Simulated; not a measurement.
# B2SbAs: how the settings move a single-point run

Aim: see which settings change the result for B2SbAs, by how much, and at what cost. The cell is built on a prototype (ordering on zincblende) and needn't be the phase found in nature.

Computed with an electronic-structure code (reference: DFT, HSE06, plane waves, PAW, unless a step's input says otherwise).

3 further runs of the same task are left out: 2 for a known fault of the program, 1 that didn't finish.

## (1) The starting structure

Symmetry: P-4m2, No. 115, tetragonal system. The conventional cell has a = 3.547 Å, b = 3.547 Å, c = 5.034 Å, α = 90.00°, β = 90.00°, γ = 90.00°. As (site symmetry -4m2) is surrounded by 4 B at 2.12 Å. B (site symmetry 2mm) has 2 As at 2.12 Å and 2 Sb at 2.23 Å as nearest neighbours. Sb (site symmetry -4m2) has 4 B at 2.23 Å as nearest neighbours.

Coordinates:

```cif
data_structure
_symmetry_space_group_name_H-M 'P-4m2'
_symmetry_Int_Tables_number 115
_cell_length_a 3.5471
_cell_length_b 3.5471
_cell_length_c 5.0342
_cell_angle_alpha 90.000
_cell_angle_beta 90.000
_cell_angle_gamma 90.000
_cell_volume 63.34
loop_
_atom_site_label
_atom_site_type_symbol
_atom_site_symmetry_multiplicity
_atom_site_Wyckoff_symbol
_atom_site_fract_x
_atom_site_fract_y
_atom_site_fract_z
_atom_site_occupancy
As1 As 1 a 0.00000 0.00000 0.00000 1
B1 B 2 g 0.00000 0.50000 0.76989 1
Sb1 Sb 1 c 0.50000 0.50000 0.50000 1
```

## (2) Reference

File input.yaml:

```yaml
crystal:
  lattice:
    - [3.5470589567, 0.0, 0.0]
    - [0.0, 3.5470589567, 0.0]
    - [0.0, 0.0, 5.0342303798]
  atoms:
    - { symbol: As, position: [0.0, 0.0, 0.0] }
    - { symbol: B, position: [0.0, 0.5, 0.7698922564] }
    - { symbol: Sb, position: [0.5, 0.5, 0.5] }
    - { symbol: B, position: [0.5, 0.0, 0.2301077436] }
kpoints:
  mp_grid: { grid: [4, 4, 2] }
hamiltonian:
  xc: hse06
scf:
  occupations: { method: fixed }
  n_extra_bands: 5
output:
  forces: true
  stress: true
  eigenvalues: true
```

Run with:

```console
> dft run input.yaml --threads 4 --pin off --max-ram 3686MiB --backend cpu --events-out ev --progress --plain --runs-dir out
```

## (3) Variant: exchange pbe, correlation pbe, coeff 0.2, omega 0.2078

input.yaml, as its differences from that of step 2:

```diff
@@ -13,3 +13,6 @@
 hamiltonian:
-  xc: hse06
+  xc:
+    exchange: pbe
+    correlation: pbe
+    exx: { coeff: 0.2, omega: 0.2078 }
 scf:
```

## (4) Changed: exchange pbe, correlation pbe, coeff 0.15, omega 0.5

input.yaml, as its differences from that of step 2:

```diff
@@ -13,3 +13,3 @@
 hamiltonian:
-  xc: hse06
+  xc: { exchange: pbe, correlation: pbe, exx: { coeff: 0.15, omega: 0.5 } }
 scf:
```

## (5) Variant: ecutwfc 200

input.yaml, as its differences from that of step 2:

```diff
@@ -21 +21,3 @@
   eigenvalues: true
+basis:
+  ecutwfc: 200
```

**Question.** What will these runs give? Wanted: for each run, ending; energy change; pressure; gap; force.

**Answer**, as computed:

```csv
run,ending,energy change,pressure (GPa),gap (eV),force (eV/Å),cycles,time
reference,converged,0,-1.1,1.49,0.01,16,8 s
"1: exchange pbe, correlation pbe, coeff 0.2, omega 0.2078",converged,not comparable,-0.5,1.36,0.02,15,7.8 s
"2: exchange pbe, correlation pbe, coeff 0.15, omega 0.5",converged,not comparable,0.7,1.01,0.05,15,7.8 s
3: ecutwfc 200,converged,+3.96 eV/atom,3.6,1.42,0.09,16,3.9 s
```

Residual by cycle in the longest SCF loop of each run; runs are numbered as in the table. The quantity is the density residual dr2, in eV.

```csv
cycle,reference,run 1,run 2,run 3
1,0.013,0.00881,0.00436,0.821
2,0.0032,0.00222,0.00115,0.109
3,8.0e-4,4.3e-4,1.2e-4,0.031
4,1.2e-4,6.2e-5,4.4e-5,0.00128
5,1.1e-5,4.1e-6,8.0e-6,1.0e-4
6,3.3e-6,1.5e-6,5.6e-7,2.6e-5
7,-,-,1.2e-7,-
```

«ecutwfc 200» moves the energy by +3.96 eV/atom. Run 3 ran under the cutoff that the potentials recommend, as the log warns, so basis error is mixed into its values, and swamps them where the cutoff is far short.

Run times: 4 timed runs behind this (inputs of 4 atoms) needed 3.9 to 8 s of wall time each, on 4 threads (processor not recorded). Among them: HSE06 single point, 8 s. The program was a development build.
